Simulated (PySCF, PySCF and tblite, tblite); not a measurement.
# C6H9N: a scan of pyramidal angle, part 2 of 4

PySCF and tblite. Atoms count from 0.

## Step 9: Shieldings, coordinate held at 26.9: PBE0/pcSseg-1

What the job is given:

```
{"job": {"kind": "nmr", "xc": "PBE0", "basis": "pcSseg-1", "every": 1, "pop": false}, "charge": 0, "multiplicity": 1}
C      3.018026     1.159585    -0.324198
C      2.120080     0.486184     0.092887
C      1.002185    -0.296226     0.550725
C     -0.292766     0.482035     0.879472
N     -1.020825    -0.456581     0.051327
C     -2.214012    -0.141649    -0.668365
C      0.176460    -1.018122    -0.539448
H      3.820861     1.738099    -0.671693
H      1.308700    -0.962739     1.357793
H     -0.272894     1.514740     0.500055
H     -0.614205     0.487573     1.923635
H     -2.965790     0.208068     0.038862
H     -2.072681     0.637936    -1.438948
H     -2.580933    -1.045177    -1.154700
H      0.407047    -0.654836    -1.552170
H      0.199019    -2.110559    -0.532986
```

What it wrote:

```text
coarse grid: 13160 points
cycle   1  E = -288.2227678001  dE =  1.010e+00  |g| = 3.817e-01  |ddm| = 3.718e+00
cycle   2  E = -288.2299651427  dE = -7.197e-03  |g| = 3.575e-01  |ddm| = 9.603e-01
cycle   3  E = -288.2609952696  dE = -3.103e-02  |g| = 7.455e-02  |ddm| = 4.730e-01
cycle   4  E = -288.2619076826  dE = -9.124e-04  |g| = 3.345e-02  |ddm| = 1.014e-01
cycle   5  E = -288.2621159291  dE = -2.082e-04  |g| = 1.495e-02  |ddm| = 3.575e-02
cycle   6  E = -288.2621667387  dE = -5.081e-05  |g| = 3.693e-03  |ddm| = 1.370e-02
cycle   7  E = -288.2621699219  dE = -3.183e-06  |g| = 5.602e-04  |ddm| = 3.521e-03
final grid: 126592 points
cycle   8  E = -288.3054160556  dE = -3.673e-05  |g| = 7.380e-03  |ddm| = 4.664e-02
cycle   9  E = -288.3054118080  dE =  4.248e-06  |g| = 8.516e-03  |ddm| = 1.625e-02
cycle  10  E = -288.3054298947  dE = -1.809e-05  |g| = 1.656e-03  |ddm| = 9.097e-03
cycle  11  E = -288.3054305165  dE = -6.217e-07  |g| = 4.128e-04  |ddm| = 1.384e-03
cycle  12  E = -288.3054305536  dE = -3.716e-08  |g| = 1.504e-04  |ddm| = 4.278e-04
cycle  13  E = -288.3054305585  dE = -4.921e-09  |g| = 2.912e-05  |ddm| = 1.538e-04
cycle  14  E = -288.3054305587  dE = -1.597e-10  |g| = 9.094e-06  |ddm| = 4.192e-05
converged SCF energy = -288.3054305587

GIAO shielding tensors (ppm)
atom      isotropic    diamagn.    paramagn.     s11        s22        s33       span
  0 C      108.786     256.873    -148.087     41.691     45.204    239.462    197.771
  1 C       95.606     259.138    -163.531     -7.975     -4.494    299.288    307.263
  2 C      167.051     250.781     -83.729    154.261    170.553    176.340     22.078
  3 C      124.138     246.781    -122.644    105.790    109.032    157.591     51.801
  4 N      247.688     327.536     -79.848    177.505    266.357    299.202    121.697
  5 C      145.903     243.941     -98.038    118.586    132.047    187.075     68.489
  6 C      124.152     247.048    -122.896    105.971    108.983    157.504     51.533
  7 H       30.006      33.839      -3.833     25.108     25.253     39.658     14.549
  8 H       28.650      28.802      -0.152     23.352     28.500     34.096     10.744
  9 H       28.551      30.592      -2.041     25.453     28.334     31.865      6.412
 10 H       27.878      30.350      -2.472     24.664     25.857     33.112      8.448
 11 H       29.321      28.483       0.838     24.749     26.912     36.304     11.555
 12 H       29.448      29.030       0.418     25.213     27.954     35.178      9.965
 13 H       29.317      28.383       0.934     24.746     26.898     36.306     11.560
 14 H       28.539      30.529      -1.990     25.435     28.320     31.863      6.428
 15 H       27.868      30.225      -2.357     24.644     25.853     33.108      8.464
```

It took 9.2 s on 1 thread of AMD EPYC 9R45, shared host; peak memory 0.75 GiB.

This run: HOMO -5.91 eV, LUMO 1.05 eV; dipole 0.54 D.

## Step 10: Shieldings, coordinate held at -36.1: PBE0/pcSseg-1

What the job is given:

```
{"job": {"kind": "nmr", "xc": "PBE0", "basis": "pcSseg-1", "every": 1, "pop": false}, "charge": 0, "multiplicity": 1}
C      3.119125     1.067054    -0.253670
C      2.141575     0.478758     0.108412
C      0.950390    -0.205413     0.544570
C     -0.296362     0.695928     0.651718
N     -0.808753     0.126205    -0.595193
C     -2.198001    -0.235716    -0.645136
C      0.180839    -0.952058    -0.564196
H      3.981242     1.575525    -0.566981
H      1.170230    -0.799914     1.433977
H     -0.122276     1.771732     0.589752
H     -0.910280     0.472530     1.533667
H     -2.496718    -0.915596     0.171521
H     -2.800084     0.670467    -0.581618
H     -2.400881    -0.724690    -1.597502
H      0.701127    -1.083498    -1.514817
H     -0.218935    -1.917260    -0.226735
```

What it wrote:

```text
coarse grid: 13160 points
cycle   1  E = -288.2206400708  dE =  9.916e-01  |g| = 3.914e-01  |ddm| = 3.670e+00
cycle   2  E = -288.2267797310  dE = -6.140e-03  |g| = 3.712e-01  |ddm| = 9.638e-01
cycle   3  E = -288.2609189512  dE = -3.414e-02  |g| = 7.682e-02  |ddm| = 4.720e-01
cycle   4  E = -288.2619069690  dE = -9.880e-04  |g| = 3.334e-02  |ddm| = 8.014e-02
cycle   5  E = -288.2621150725  dE = -2.081e-04  |g| = 1.391e-02  |ddm| = 3.147e-02
cycle   6  E = -288.2621571529  dE = -4.208e-05  |g| = 4.443e-03  |ddm| = 1.301e-02
cycle   7  E = -288.2621618536  dE = -4.701e-06  |g| = 4.383e-04  |ddm| = 3.573e-03
final grid: 126592 points
cycle   8  E = -288.3052808096  dE = -3.557e-05  |g| = 7.668e-03  |ddm| = 4.916e-02
cycle   9  E = -288.3052759582  dE =  4.851e-06  |g| = 8.886e-03  |ddm| = 1.658e-02
cycle  10  E = -288.3052957046  dE = -1.975e-05  |g| = 1.684e-03  |ddm| = 9.365e-03
cycle  11  E = -288.3052963443  dE = -6.397e-07  |g| = 4.174e-04  |ddm| = 1.423e-03
cycle  12  E = -288.3052963829  dE = -3.854e-08  |g| = 1.409e-04  |ddm| = 3.920e-04
cycle  13  E = -288.3052963872  dE = -4.311e-09  |g| = 3.107e-05  |ddm| = 1.376e-04
cycle  14  E = -288.3052963874  dE = -1.796e-10  |g| = 9.890e-06  |ddm| = 3.454e-05
converged SCF energy = -288.3052963874

GIAO shielding tensors (ppm)
atom      isotropic    diamagn.    paramagn.     s11        s22        s33       span
  0 C      110.651     257.877    -147.226     42.361     44.907    244.685    202.324
  1 C       94.168     257.489    -163.322    -10.138     -4.794    297.435    307.574
  2 C      167.923     249.398     -81.475    157.886    172.772    173.110     15.224
  3 C      123.039     247.313    -124.275    101.963    109.291    157.862     55.899
  4 N      233.445     323.581     -90.135    180.694    243.166    276.476     95.782
  5 C      139.990     245.081    -105.091    108.363    127.503    184.105     75.742
  6 C      123.625     247.601    -123.976    102.524    109.912    158.438     55.914
  7 H       30.054      34.103      -4.049     25.038     25.168     39.957     14.920
  8 H       28.882      28.922      -0.040     22.608     29.905     34.134     11.526
  9 H       28.021      30.006      -1.985     24.981     26.206     32.875      7.894
 10 H       28.717      31.243      -2.525     25.935     28.143     32.074      6.139
 11 H       29.877      29.298       0.579     26.383     28.307     34.941      8.558
 12 H       29.297      28.633       0.664     24.757     26.871     36.264     11.507
 13 H       29.309      28.555       0.754     24.788     26.870     36.271     11.483
 14 H       28.026      29.863      -1.837     25.001     26.143     32.933      7.933
 15 H       28.738      31.177      -2.439     25.921     28.142     32.152      6.230
```

It took 9.2 s on 1 thread of AMD EPYC 9R45, shared host; peak memory 0.82 GiB.

This run: HOMO -6.24 eV, LUMO 1.01 eV; dipole 1.37 D.

## Step 11: Shieldings, coordinate held at -13.5: PBE0/pcSseg-1

What the job is given:

```
{"job": {"kind": "nmr", "xc": "PBE0", "basis": "pcSseg-1", "every": 1, "pop": false}, "charge": 0, "multiplicity": 1}
C      3.045115     1.148942    -0.308267
C      2.132448     0.485501     0.091505
C      1.005523    -0.290245     0.541806
C     -0.268321     0.535446     0.842086
N     -0.879479    -0.072386    -0.306427
C     -2.249360    -0.131660    -0.693039
C      0.199480    -0.977636    -0.586279
H      3.852870     1.724214    -0.649391
H      1.307775    -0.959052     1.349078
H     -0.149497     1.623152     0.767316
H     -0.742438     0.296038     1.807359
H     -2.893458     0.109497     0.157451
H     -2.474529     0.573081    -1.505497
H     -2.501553    -1.139400    -1.034916
H      0.623469    -0.877352    -1.592777
H     -0.019579    -2.041021    -0.398499
```

What it wrote:

```text
coarse grid: 13160 points
cycle   1  E = -288.2144265236  dE =  1.036e+00  |g| = 3.851e-01  |ddm| = 3.710e+00
cycle   2  E = -288.2171042581  dE = -2.678e-03  |g| = 3.872e-01  |ddm| = 9.868e-01
cycle   3  E = -288.2534216425  dE = -3.632e-02  |g| = 7.408e-02  |ddm| = 5.311e-01
cycle   4  E = -288.2543648006  dE = -9.432e-04  |g| = 2.992e-02  |ddm| = 9.685e-02
cycle   5  E = -288.2545239046  dE = -1.591e-04  |g| = 1.370e-02  |ddm| = 3.164e-02
cycle   6  E = -288.2545661018  dE = -4.220e-05  |g| = 3.587e-03  |ddm| = 1.236e-02
cycle   7  E = -288.2545692206  dE = -3.119e-06  |g| = 4.512e-04  |ddm| = 2.840e-03
final grid: 126592 points
cycle   8  E = -288.2976604905  dE = -3.306e-05  |g| = 7.218e-03  |ddm| = 4.677e-02
cycle   9  E = -288.2976562795  dE =  4.211e-06  |g| = 8.350e-03  |ddm| = 1.670e-02
cycle  10  E = -288.2976737761  dE = -1.750e-05  |g| = 1.675e-03  |ddm| = 9.458e-03
cycle  11  E = -288.2976744050  dE = -6.288e-07  |g| = 4.024e-04  |ddm| = 1.412e-03
cycle  12  E = -288.2976744403  dE = -3.539e-08  |g| = 1.479e-04  |ddm| = 4.176e-04
cycle  13  E = -288.2976744450  dE = -4.701e-09  |g| = 2.631e-05  |ddm| = 1.380e-04
cycle  14  E = -288.2976744452  dE = -1.316e-10  |g| = 8.538e-06  |ddm| = 3.187e-05
converged SCF energy = -288.2976744452

GIAO shielding tensors (ppm)
atom      isotropic    diamagn.    paramagn.     s11        s22        s33       span
  0 C      110.290     257.508    -147.218     42.906     44.591    243.373    200.467
  1 C       94.213     257.783    -163.570     -8.944     -6.386    297.970    306.914
  2 C      167.019     250.811     -83.792    158.317    171.028    171.711     13.394
  3 C      123.996     244.874    -120.878    107.020    110.016    154.950     47.930
  4 N      267.018     330.227     -63.209    173.108    293.224    334.721    161.612
  5 C      148.445     242.259     -93.814    124.841    128.987    191.506     66.665
  6 C      124.031     245.136    -121.105    107.035    110.015    155.044     48.010
  7 H       30.048      33.948      -3.900     25.053     25.217     39.872     14.819
  8 H       28.710      28.920      -0.209     22.930     29.152     34.049     11.120
  9 H       27.826      29.911      -2.085     24.775     26.000     32.703      7.928
 10 H       27.883      30.372      -2.490     25.206     26.238     32.203      6.997
 11 H       29.408      28.419       0.989     25.396     27.080     35.748     10.352
 12 H       28.678      27.971       0.708     22.911     26.897     36.227     13.316
 13 H       29.412      28.344       1.068     25.414     27.076     35.745     10.331
 14 H       27.826      29.838      -2.012     24.777     25.994     32.707      7.930
 15 H       27.882      30.300      -2.418     25.201     26.238     32.209      7.008
```

Run time: 9.1 s. Hardware: 1 thread of AMD EPYC 9R45, shared host; peak memory 0.81 GiB.

Key values: HOMO -5.54 eV, LUMO 1.03 eV; dipole 1.04 D.

## Step 12: Shieldings, coordinate held at 14: PBE0/pcSseg-1

What the job is given:

```
{"job": {"kind": "nmr", "xc": "PBE0", "basis": "pcSseg-1", "every": 1, "pop": false}, "charge": 0, "multiplicity": 1}
C      3.023244     1.157669    -0.320645
C      2.128198     0.481910     0.098699
C      1.007165    -0.298692     0.554734
C     -0.276914     0.504895     0.873845
N     -0.974039    -0.322207    -0.072420
C     -2.243025    -0.134370    -0.685421
C      0.193698    -1.006402    -0.556194
H      3.823030     1.738542    -0.671910
H      1.309981    -0.967570     1.361449
H     -0.201214     1.570227     0.605263
H     -0.651476     0.422829     1.900997
H     -2.962577     0.168528     0.076531
H     -2.243956     0.630938    -1.483738
H     -2.570034    -1.079753    -1.120255
H      0.516175    -0.732207    -1.572815
H      0.133937    -2.098850    -0.485001
```

What it wrote:

```text
coarse grid: 13160 points
cycle   1  E = -288.2177608511  dE =  1.031e+00  |g| = 3.805e-01  |ddm| = 3.736e+00
cycle   2  E = -288.2224485499  dE = -4.688e-03  |g| = 3.718e-01  |ddm| = 9.717e-01
cycle   3  E = -288.2557602892  dE = -3.331e-02  |g| = 7.397e-02  |ddm| = 5.090e-01
cycle   4  E = -288.2566808797  dE = -9.206e-04  |g| = 3.152e-02  |ddm| = 1.079e-01
cycle   5  E = -288.2568581081  dE = -1.772e-04  |g| = 1.494e-02  |ddm| = 3.433e-02
cycle   6  E = -288.2569093266  dE = -5.122e-05  |g| = 3.400e-03  |ddm| = 1.341e-02
cycle   7  E = -288.2569120610  dE = -2.734e-06  |g| = 5.244e-04  |ddm| = 3.040e-03
final grid: 126592 points
cycle   8  E = -288.3002106836  dE = -3.416e-05  |g| = 7.322e-03  |ddm| = 4.230e-02
cycle   9  E = -288.3002063648  dE =  4.319e-06  |g| = 8.478e-03  |ddm| = 1.688e-02
cycle  10  E = -288.3002243135  dE = -1.795e-05  |g| = 1.713e-03  |ddm| = 9.439e-03
cycle  11  E = -288.3002249788  dE = -6.653e-07  |g| = 4.057e-04  |ddm| = 1.415e-03
cycle  12  E = -288.3002250146  dE = -3.577e-08  |g| = 1.503e-04  |ddm| = 4.497e-04
cycle  13  E = -288.3002250194  dE = -4.858e-09  |g| = 2.635e-05  |ddm| = 1.396e-04
cycle  14  E = -288.3002250195  dE = -1.323e-10  |g| = 8.500e-06  |ddm| = 4.048e-05
converged SCF energy = -288.3002250195

GIAO shielding tensors (ppm)
atom      isotropic    diamagn.    paramagn.     s11        s22        s33       span
  0 C      108.859     256.916    -148.057     42.789     44.187    239.602    196.812
  1 C       94.930     259.235    -164.306     -7.593     -6.646    299.028    306.621
  2 C      167.101     251.217     -84.117    156.277    170.312    174.713     18.437
  3 C      124.633     245.308    -120.674    107.653    110.651    155.597     47.944
  4 N      263.285     329.859     -66.575    174.162    286.840    328.851    154.689
  5 C      149.564     242.543     -92.979    125.745    134.148    188.799     63.054
  6 C      124.640     245.530    -120.889    107.661    110.620    155.640     47.979
  7 H       29.985      33.776      -3.791     25.090     25.237     39.627     14.536
  8 H       28.635      28.797      -0.162     23.190     28.532     34.183     10.993
  9 H       28.099      30.203      -2.104     25.006     27.252     32.038      7.031
 10 H       27.697      30.185      -2.488     24.460     25.810     32.820      8.360
 11 H       29.307      28.307       0.999     24.761     27.028     36.131     11.370
 12 H       29.062      28.426       0.636     24.116     27.401     35.671     11.555
 13 H       29.312      28.227       1.085     24.794     27.020     36.122     11.327
 14 H       28.095      30.141      -2.046     25.001     27.246     32.036      7.035
 15 H       27.694      30.078      -2.384     24.448     25.814     32.820      8.372
```

Run time: 9.2 s. Hardware: 1 thread of AMD EPYC 9R45, shared host; peak memory 0.75 GiB.

In short: HOMO -5.58 eV, LUMO 1.02 eV; dipole 0.63 D.

## Step 13: Shieldings, coordinate held at 36.2: PBE0/pcSseg-1

What the job is given:

```
{"job": {"kind": "nmr", "xc": "PBE0", "basis": "pcSseg-1", "every": 1, "pop": false}, "charge": 0, "multiplicity": 1}
C      2.948689     1.190704    -0.378822
C      2.079299     0.497527     0.065697
C      0.993482    -0.307851     0.559930
C     -0.312278     0.431024     0.917190
N     -1.067714    -0.567297     0.158899
C     -2.139344    -0.107577    -0.681659
C      0.148838    -1.055106    -0.491889
H      3.725215     1.787691    -0.754050
H      1.337801    -0.962795     1.361309
H     -0.350532     1.440309     0.486915
H     -0.585106     0.471632     1.973150
H     -2.929514     0.302848    -0.053486
H     -1.819913     0.667378    -1.398780
H     -2.537486    -0.955254    -1.239060
H      0.299867    -0.661480    -1.505664
H      0.226967    -2.143422    -0.507431
```

What it wrote:

```text
coarse grid: 13160 points
cycle   1  E = -288.2241336917  dE =  9.884e-01  |g| = 3.812e-01  |ddm| = 3.694e+00
cycle   2  E = -288.2332656016  dE = -9.132e-03  |g| = 3.440e-01  |ddm| = 9.296e-01
cycle   3  E = -288.2622700727  dE = -2.900e-02  |g| = 7.387e-02  |ddm| = 4.282e-01
cycle   4  E = -288.2631336130  dE = -8.635e-04  |g| = 3.592e-02  |ddm| = 9.023e-02
cycle   5  E = -288.2633884824  dE = -2.549e-04  |g| = 1.439e-02  |ddm| = 3.663e-02
cycle   6  E = -288.2634347315  dE = -4.625e-05  |g| = 3.940e-03  |ddm| = 1.346e-02
cycle   7  E = -288.2634383057  dE = -3.574e-06  |g| = 5.991e-04  |ddm| = 3.941e-03
final grid: 126592 points
cycle   8  E = -288.3072391054  dE = -3.994e-05  |g| = 7.662e-03  |ddm| = 4.838e-02
cycle   9  E = -288.3072350818  dE =  4.024e-06  |g| = 8.701e-03  |ddm| = 1.573e-02
cycle  10  E = -288.3072540233  dE = -1.894e-05  |g| = 1.573e-03  |ddm| = 8.678e-03
cycle  11  E = -288.3072545823  dE = -5.591e-07  |g| = 4.371e-04  |ddm| = 1.345e-03
cycle  12  E = -288.3072546248  dE = -4.247e-08  |g| = 1.452e-04  |ddm| = 4.119e-04
cycle  13  E = -288.3072546294  dE = -4.646e-09  |g| = 3.401e-05  |ddm| = 1.565e-04
cycle  14  E = -288.3072546297  dE = -2.167e-10  |g| = 9.746e-06  |ddm| = 4.249e-05
converged SCF energy = -288.3072546297

GIAO shielding tensors (ppm)
atom      isotropic    diamagn.    paramagn.     s11        s22        s33       span
  0 C      108.919     257.042    -148.123     41.444     45.833    239.480    198.037
  1 C       95.737     258.906    -163.168     -8.573     -3.431    299.216    307.789
  2 C      167.775     250.950     -83.175    153.807    171.530    177.987     24.180
  3 C      122.239     247.917    -125.677     99.271    108.039    159.407     60.136
  4 N      236.151     325.621     -89.470    183.562    249.074    275.818     92.257
  5 C      139.846     245.435    -105.589    107.213    127.930    184.395     77.182
  6 C      122.198     248.278    -126.080     98.995    108.090    159.510     60.515
  7 H       30.009      33.897      -3.889     25.107     25.262     39.656     14.549
  8 H       28.725      28.840      -0.115     23.490     28.575     34.111     10.620
  9 H       28.890      30.948      -2.059     25.722     29.157     31.791      6.070
 10 H       27.877      30.361      -2.484     24.797     25.872     32.963      8.167
 11 H       29.269      28.689       0.580     24.776     26.735     36.298     11.522
 12 H       29.737      29.693       0.044     26.096     28.636     34.480      8.384
 13 H       29.267      28.606       0.660     24.771     26.736     36.294     11.523
 14 H       28.897      30.928      -2.031     25.738     29.161     31.791      6.053
 15 H       27.885      30.288      -2.403     24.819     25.873     32.962      8.143
```

It took 9.2 s on 1 thread of AMD EPYC 9R45, shared host; peak memory 0.84 GiB.

This run: HOMO -6.28 eV, LUMO 1.07 eV; dipole 0.58 D.

(Part 2 of 4 ends here.)
